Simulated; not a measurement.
# C, C215 defect cell: relaxing cell and atoms, single point and relaxing the atoms, part 2 of 4

The task, for C, C215 defect cell: 4 runs in a chain (relaxing cell and atoms, single point and relaxing the atoms).

DFT PBEsol, scalar-relativistic, plane waves, PAW. Earlier steps stand in the parts before.

## 3. Single point

It takes the final geometry of step 2: a supercell is built.

The input, input.yaml:

```yaml
crystal:
  lattice:
    - [10.6615607022, 0.0, 0.0]
    - [0.0, 10.6615607022, 0.0]
    - [0.0, 0.0, 10.6615607022]
  atoms:
    - { symbol: C, position: [0.6666666667, 0.0, 0.0] }
    - { symbol: C, position: [0.8333333333, 0.1666666667, 0.0] }
    - { symbol: C, position: [0.8333333333, 0.0, 0.1666666667] }
    - { symbol: C, position: [0.3333333333, 0.0, 0.0] }
    - { symbol: C, position: [0.5, 0.1666666667, 0.0] }
    - { symbol: C, position: [0.6666666667, 0.3333333333, 0.0] }
    - { symbol: C, position: [0.8333333333, 0.5, 0.0] }
    - { symbol: C, position: [0.5, 0.0, 0.1666666667] }
    - { symbol: C, position: [0.6666666667, 0.1666666667, 0.1666666667] }
    - { symbol: C, position: [0.8333333333, 0.3333333333, 0.1666666667] }
    - { symbol: C, position: [0.6666666667, 0.0, 0.3333333333] }
    - { symbol: C, position: [0.8333333333, 0.1666666667, 0.3333333333] }
    - { symbol: C, position: [0.8333333333, 0.0, 0.5] }
    - { symbol: C, position: [0.0, 0.0, 0.0] }
    - { symbol: C, position: [0.1666666667, 0.1666666667, 0.0] }
    - { symbol: C, position: [0.3333333333, 0.3333333333, 0.0] }
    - { symbol: C, position: [0.5, 0.5, 0.0] }
    - { symbol: C, position: [0.6666666667, 0.6666666667, 0.0] }
    - { symbol: C, position: [0.8333333333, 0.8333333333, 0.0] }
    - { symbol: C, position: [0.1666666667, 0.0, 0.1666666667] }
    - { symbol: C, position: [0.3333333333, 0.1666666667, 0.1666666667] }
    - { symbol: C, position: [0.5, 0.3333333333, 0.1666666667] }
    - { symbol: C, position: [0.6666666667, 0.5, 0.1666666667] }
    - { symbol: C, position: [0.8333333333, 0.6666666667, 0.1666666667] }
    - { symbol: C, position: [0.3333333333, 0.0, 0.3333333333] }
    - { symbol: C, position: [0.5, 0.1666666667, 0.3333333333] }
    - { symbol: C, position: [0.6666666667, 0.3333333333, 0.3333333333] }
    - { symbol: C, position: [0.8333333333, 0.5, 0.3333333333] }
    - { symbol: C, position: [0.5, 0.0, 0.5] }
    - { symbol: C, position: [0.6666666667, 0.1666666667, 0.5] }
    - { symbol: C, position: [0.8333333333, 0.3333333333, 0.5] }
    - { symbol: C, position: [0.6666666667, 0.0, 0.6666666667] }
    - { symbol: C, position: [0.8333333333, 0.1666666667, 0.6666666667] }
    - { symbol: C, position: [0.8333333333, 0.0, 0.8333333333] }
    - { symbol: C, position: [0.0, 0.3333333333, 0.0] }
    - { symbol: C, position: [0.1666666667, 0.5, 0.0] }
    - { symbol: C, position: [0.3333333333, 0.6666666667, 0.0] }
    - { symbol: C, position: [0.5, 0.8333333333, 0.0] }
    - { symbol: C, position: [0.0, 0.1666666667, 0.1666666667] }
    - { symbol: C, position: [0.1666666667, 0.3333333333, 0.1666666667] }
    - { symbol: C, position: [0.3333333333, 0.5, 0.1666666667] }
    - { symbol: C, position: [0.5, 0.6666666667, 0.1666666667] }
    - { symbol: C, position: [0.6666666667, 0.8333333333, 0.1666666667] }
    - { symbol: C, position: [0.0, 0.0, 0.3333333333] }
    - { symbol: C, position: [0.1666666667, 0.1666666667, 0.3333333333] }
    - { symbol: C, position: [0.3333333333, 0.3333333333, 0.3333333333] }
    - { symbol: C, position: [0.5, 0.5, 0.3333333333] }
    - { symbol: C, position: [0.6666666667, 0.6666666667, 0.3333333333] }
    - { symbol: C, position: [0.8333333333, 0.8333333333, 0.3333333333] }
    - { symbol: C, position: [0.1666666667, 0.0, 0.5] }
    - { symbol: C, position: [0.3333333333, 0.1666666667, 0.5] }
    - { symbol: C, position: [0.5, 0.3333333333, 0.5] }
    - { symbol: C, position: [0.6666666667, 0.5, 0.5] }
    - { symbol: C, position: [0.8333333333, 0.6666666667, 0.5] }
    - { symbol: C, position: [0.3333333333, 0.0, 0.6666666667] }
    - { symbol: C, position: [0.5, 0.1666666667, 0.6666666667] }
    - { symbol: C, position: [0.6666666667, 0.3333333333, 0.6666666667] }
    - { symbol: C, position: [0.8333333333, 0.5, 0.6666666667] }
    - { symbol: C, position: [0.5, 0.0, 0.8333333333] }
    - { symbol: C, position: [0.6666666667, 0.1666666667, 0.8333333333] }
    - { symbol: C, position: [0.8333333333, 0.3333333333, 0.8333333333] }
    - { symbol: C, position: [0.0, 0.6666666667, 0.0] }
    - { symbol: C, position: [0.1666666667, 0.8333333333, 0.0] }
    - { symbol: C, position: [0.0, 0.5, 0.1666666667] }
    - { symbol: C, position: [0.1666666667, 0.6666666667, 0.1666666667] }
    - { symbol: C, position: [0.3333333333, 0.8333333333, 0.1666666667] }
    - { symbol: C, position: [0.0, 0.3333333333, 0.3333333333] }
    - { symbol: C, position: [0.1666666667, 0.5, 0.3333333333] }
    - { symbol: C, position: [0.3333333333, 0.6666666667, 0.3333333333] }
    - { symbol: C, position: [0.5, 0.8333333333, 0.3333333333] }
    - { symbol: C, position: [0.0, 0.1666666667, 0.5] }
    - { symbol: C, position: [0.1666666667, 0.3333333333, 0.5] }
    - { symbol: C, position: [0.3333333333, 0.5, 0.5] }
    - { symbol: C, position: [0.5, 0.6666666667, 0.5] }
    - { symbol: C, position: [0.6666666667, 0.8333333333, 0.5] }
    - { symbol: C, position: [0.0, 0.0, 0.6666666667] }
    - { symbol: C, position: [0.1666666667, 0.1666666667, 0.6666666667] }
    - { symbol: C, position: [0.3333333333, 0.3333333333, 0.6666666667] }
    - { symbol: C, position: [0.5, 0.5, 0.6666666667] }
    - { symbol: C, position: [0.6666666667, 0.6666666667, 0.6666666667] }
    - { symbol: C, position: [0.8333333333, 0.8333333333, 0.6666666667] }
    - { symbol: C, position: [0.1666666667, 0.0, 0.8333333333] }
    - { symbol: C, position: [0.3333333333, 0.1666666667, 0.8333333333] }
    - { symbol: C, position: [0.5, 0.3333333333, 0.8333333333] }
    - { symbol: C, position: [0.6666666667, 0.5, 0.8333333333] }
    - { symbol: C, position: [0.8333333333, 0.6666666667, 0.8333333333] }
    - { symbol: C, position: [0.0, 0.8333333333, 0.1666666667] }
    - { symbol: C, position: [0.0, 0.6666666667, 0.3333333333] }
    - { symbol: C, position: [0.1666666667, 0.8333333333, 0.3333333333] }
    - { symbol: C, position: [0.0, 0.5, 0.5] }
    - { symbol: C, position: [0.1666666667, 0.6666666667, 0.5] }
    - { symbol: C, position: [0.3333333333, 0.8333333333, 0.5] }
    - { symbol: C, position: [0.0, 0.3333333333, 0.6666666667] }
    - { symbol: C, position: [0.1666666667, 0.5, 0.6666666667] }
    - { symbol: C, position: [0.3333333333, 0.6666666667, 0.6666666667] }
    - { symbol: C, position: [0.5, 0.8333333333, 0.6666666667] }
    - { symbol: C, position: [0.0, 0.1666666667, 0.8333333333] }
    - { symbol: C, position: [0.1666666667, 0.3333333333, 0.8333333333] }
    - { symbol: C, position: [0.3333333333, 0.5, 0.8333333333] }
    - { symbol: C, position: [0.5, 0.6666666667, 0.8333333333] }
    - { symbol: C, position: [0.6666666667, 0.8333333333, 0.8333333333] }
    - { symbol: C, position: [0.0, 0.8333333333, 0.5] }
    - { symbol: C, position: [0.0, 0.6666666667, 0.6666666667] }
    - { symbol: C, position: [0.1666666667, 0.8333333333, 0.6666666667] }
    - { symbol: C, position: [0.0, 0.5, 0.8333333333] }
    - { symbol: C, position: [0.1666666667, 0.6666666667, 0.8333333333] }
    - { symbol: C, position: [0.3333333333, 0.8333333333, 0.8333333333] }
    - { symbol: C, position: [0.0, 0.8333333333, 0.8333333333] }
    - { symbol: C, position: [0.75, 0.0833333333, 0.0833333333] }
    - { symbol: C, position: [0.9166666667, 0.25, 0.0833333333] }
    - { symbol: C, position: [0.9166666667, 0.0833333333, 0.25] }
    - { symbol: C, position: [0.4166666667, 0.0833333333, 0.0833333333] }
    - { symbol: C, position: [0.5833333333, 0.25, 0.0833333333] }
    - { symbol: C, position: [0.75, 0.4166666667, 0.0833333333] }
    - { symbol: C, position: [0.9166666667, 0.5833333333, 0.0833333333] }
    - { symbol: C, position: [0.5833333333, 0.0833333333, 0.25] }
    - { symbol: C, position: [0.75, 0.25, 0.25] }
    - { symbol: C, position: [0.9166666667, 0.4166666667, 0.25] }
    - { symbol: C, position: [0.75, 0.0833333333, 0.4166666667] }
    - { symbol: C, position: [0.9166666667, 0.25, 0.4166666667] }
    - { symbol: C, position: [0.9166666667, 0.0833333333, 0.5833333333] }
    - { symbol: C, position: [0.0833333333, 0.0833333333, 0.0833333333] }
    - { symbol: C, position: [0.25, 0.25, 0.0833333333] }
    - { symbol: C, position: [0.4166666667, 0.4166666667, 0.0833333333] }
    - { symbol: C, position: [0.5833333333, 0.5833333333, 0.0833333333] }
    - { symbol: C, position: [0.75, 0.75, 0.0833333333] }
    - { symbol: C, position: [0.9166666667, 0.9166666667, 0.0833333333] }
    - { symbol: C, position: [0.25, 0.0833333333, 0.25] }
    - { symbol: C, position: [0.4166666667, 0.25, 0.25] }
    - { symbol: C, position: [0.5833333333, 0.4166666667, 0.25] }
    - { symbol: C, position: [0.75, 0.5833333333, 0.25] }
    - { symbol: C, position: [0.9166666667, 0.75, 0.25] }
    - { symbol: C, position: [0.4166666667, 0.0833333333, 0.4166666667] }
    - { symbol: C, position: [0.5833333333, 0.25, 0.4166666667] }
    - { symbol: C, position: [0.75, 0.4166666667, 0.4166666667] }
    - { symbol: C, position: [0.9166666667, 0.5833333333, 0.4166666667] }
    - { symbol: C, position: [0.5833333333, 0.0833333333, 0.5833333333] }
    - { symbol: C, position: [0.75, 0.25, 0.5833333333] }
    - { symbol: C, position: [0.9166666667, 0.4166666667, 0.5833333333] }
    - { symbol: C, position: [0.75, 0.0833333333, 0.75] }
    - { symbol: C, position: [0.9166666667, 0.25, 0.75] }
    - { symbol: C, position: [0.9166666667, 0.0833333333, 0.9166666667] }
    - { symbol: C, position: [0.0833333333, 0.4166666667, 0.0833333333] }
    - { symbol: C, position: [0.25, 0.5833333333, 0.0833333333] }
    - { symbol: C, position: [0.4166666667, 0.75, 0.0833333333] }
    - { symbol: C, position: [0.5833333333, 0.9166666667, 0.0833333333] }
    - { symbol: C, position: [0.0833333333, 0.25, 0.25] }
    - { symbol: C, position: [0.25, 0.4166666667, 0.25] }
    - { symbol: C, position: [0.4166666667, 0.5833333333, 0.25] }
    - { symbol: C, position: [0.5833333333, 0.75, 0.25] }
    - { symbol: C, position: [0.75, 0.9166666667, 0.25] }
    - { symbol: C, position: [0.0833333333, 0.0833333333, 0.4166666667] }
    - { symbol: C, position: [0.25, 0.25, 0.4166666667] }
    - { symbol: C, position: [0.4166666667, 0.4166666667, 0.4166666667] }
    - { symbol: C, position: [0.5833333333, 0.5833333333, 0.4166666667] }
    - { symbol: C, position: [0.75, 0.75, 0.4166666667] }
    - { symbol: C, position: [0.9166666667, 0.9166666667, 0.4166666667] }
    - { symbol: C, position: [0.25, 0.0833333333, 0.5833333333] }
    - { symbol: C, position: [0.4166666667, 0.25, 0.5833333333] }
    - { symbol: C, position: [0.5833333333, 0.4166666667, 0.5833333333] }
    - { symbol: C, position: [0.75, 0.5833333333, 0.5833333333] }
    - { symbol: C, position: [0.9166666667, 0.75, 0.5833333333] }
    - { symbol: C, position: [0.4166666667, 0.0833333333, 0.75] }
    - { symbol: C, position: [0.5833333333, 0.25, 0.75] }
    - { symbol: C, position: [0.75, 0.4166666667, 0.75] }
    - { symbol: C, position: [0.9166666667, 0.5833333333, 0.75] }
    - { symbol: C, position: [0.5833333333, 0.0833333333, 0.9166666667] }
    - { symbol: C, position: [0.75, 0.25, 0.9166666667] }
    - { symbol: C, position: [0.9166666667, 0.4166666667, 0.9166666667] }
    - { symbol: C, position: [0.0833333333, 0.75, 0.0833333333] }
    - { symbol: C, position: [0.25, 0.9166666667, 0.0833333333] }
    - { symbol: C, position: [0.0833333333, 0.5833333333, 0.25] }
    - { symbol: C, position: [0.25, 0.75, 0.25] }
    - { symbol: C, position: [0.4166666667, 0.9166666667, 0.25] }
    - { symbol: C, position: [0.0833333333, 0.4166666667, 0.4166666667] }
    - { symbol: C, position: [0.25, 0.5833333333, 0.4166666667] }
    - { symbol: C, position: [0.4166666667, 0.75, 0.4166666667] }
    - { symbol: C, position: [0.5833333333, 0.9166666667, 0.4166666667] }
    - { symbol: C, position: [0.0833333333, 0.25, 0.5833333333] }
    - { symbol: C, position: [0.25, 0.4166666667, 0.5833333333] }
    - { symbol: C, position: [0.4166666667, 0.5833333333, 0.5833333333] }
    - { symbol: C, position: [0.5833333333, 0.75, 0.5833333333] }
    - { symbol: C, position: [0.75, 0.9166666667, 0.5833333333] }
    - { symbol: C, position: [0.0833333333, 0.0833333333, 0.75] }
    - { symbol: C, position: [0.25, 0.25, 0.75] }
    - { symbol: C, position: [0.4166666667, 0.4166666667, 0.75] }
    - { symbol: C, position: [0.5833333333, 0.5833333333, 0.75] }
    - { symbol: C, position: [0.75, 0.75, 0.75] }
    - { symbol: C, position: [0.9166666667, 0.9166666667, 0.75] }
    - { symbol: C, position: [0.25, 0.0833333333, 0.9166666667] }
    - { symbol: C, position: [0.4166666667, 0.25, 0.9166666667] }
    - { symbol: C, position: [0.5833333333, 0.4166666667, 0.9166666667] }
    - { symbol: C, position: [0.75, 0.5833333333, 0.9166666667] }
    - { symbol: C, position: [0.9166666667, 0.75, 0.9166666667] }
    - { symbol: C, position: [0.0833333333, 0.9166666667, 0.25] }
    - { symbol: C, position: [0.0833333333, 0.75, 0.4166666667] }
    - { symbol: C, position: [0.25, 0.9166666667, 0.4166666667] }
    - { symbol: C, position: [0.0833333333, 0.5833333333, 0.5833333333] }
    - { symbol: C, position: [0.25, 0.75, 0.5833333333] }
    - { symbol: C, position: [0.4166666667, 0.9166666667, 0.5833333333] }
    - { symbol: C, position: [0.0833333333, 0.4166666667, 0.75] }
    - { symbol: C, position: [0.25, 0.5833333333, 0.75] }
    - { symbol: C, position: [0.4166666667, 0.75, 0.75] }
    - { symbol: C, position: [0.5833333333, 0.9166666667, 0.75] }
    - { symbol: C, position: [0.0833333333, 0.25, 0.9166666667] }
    - { symbol: C, position: [0.25, 0.4166666667, 0.9166666667] }
    - { symbol: C, position: [0.4166666667, 0.5833333333, 0.9166666667] }
    - { symbol: C, position: [0.5833333333, 0.75, 0.9166666667] }
    - { symbol: C, position: [0.75, 0.9166666667, 0.9166666667] }
    - { symbol: C, position: [0.0833333333, 0.9166666667, 0.5833333333] }
    - { symbol: C, position: [0.0833333333, 0.75, 0.75] }
    - { symbol: C, position: [0.25, 0.9166666667, 0.75] }
    - { symbol: C, position: [0.0833333333, 0.5833333333, 0.9166666667] }
    - { symbol: C, position: [0.25, 0.75, 0.9166666667] }
    - { symbol: C, position: [0.4166666667, 0.9166666667, 0.9166666667] }
    - { symbol: C, position: [0.0833333333, 0.9166666667, 0.9166666667] }
scf:
  occupations: { method: gaussian, width: 0.02 }
output:
  forces: true
  stress: true
  eigenvalues: true
hamiltonian:
  xc: pbesol
kpoints:
  mp_grid: { grid: [1, 1, 1] }
```

Run with:

```console
> dft run input.yaml --threads 4 --pin off --max-ram 14336MiB --backend cpu --events-out ev --progress --plain --runs-dir out
```

The log of the run, shortened:

```text
Warning: RAYON_NUM_THREADS=4 ignored (pool sized by the plan → 4); use --threads N
[...]
Pseudopotentials: kind: paw
Pseudopotential: C, paw, valence charge 4, recommended cutoff 420 eV (normal), C.paw
Functional definition: PBEsol
[...]
Crystal: 216 atoms, lattice volume = 1211.888 Å³
Basis set: ecut = 420 eV, 23703 PW (Γ), exchange–correlation on 144×144×144 points (8 copies of the dense FFT grid, shifted against one another)
[...]
  atom   4  C      0.00000000     0.00000000     0.00000000
  atom   5  C      0.00000000    -0.00000000    -0.00000000
  atom   6  C      0.00000000    -0.00000000    -0.00000000
  atom   7  C      0.00000000    -0.00000000     0.00000000
  atom   8  C      0.00000000     0.00000000    -0.00000000
[...]
--- Stress (GPa, compression-positive) ---
        0.193667      -0.000000       0.000000
        0.000000       0.193667      -0.000000
        0.000000      -0.000000       0.193667
  P = ⅓ Tr σ = 0.1937 GPa (1.937 kbar)
--- Band table (eV) ---
[...]
```

Run time: 10 s. Hardware: 4 threads of Intel Xeon Platinum 8488C (Sapphire Rapids), shared host; peak memory 2.1 GiB.

(Continued in part 3 of 4.)
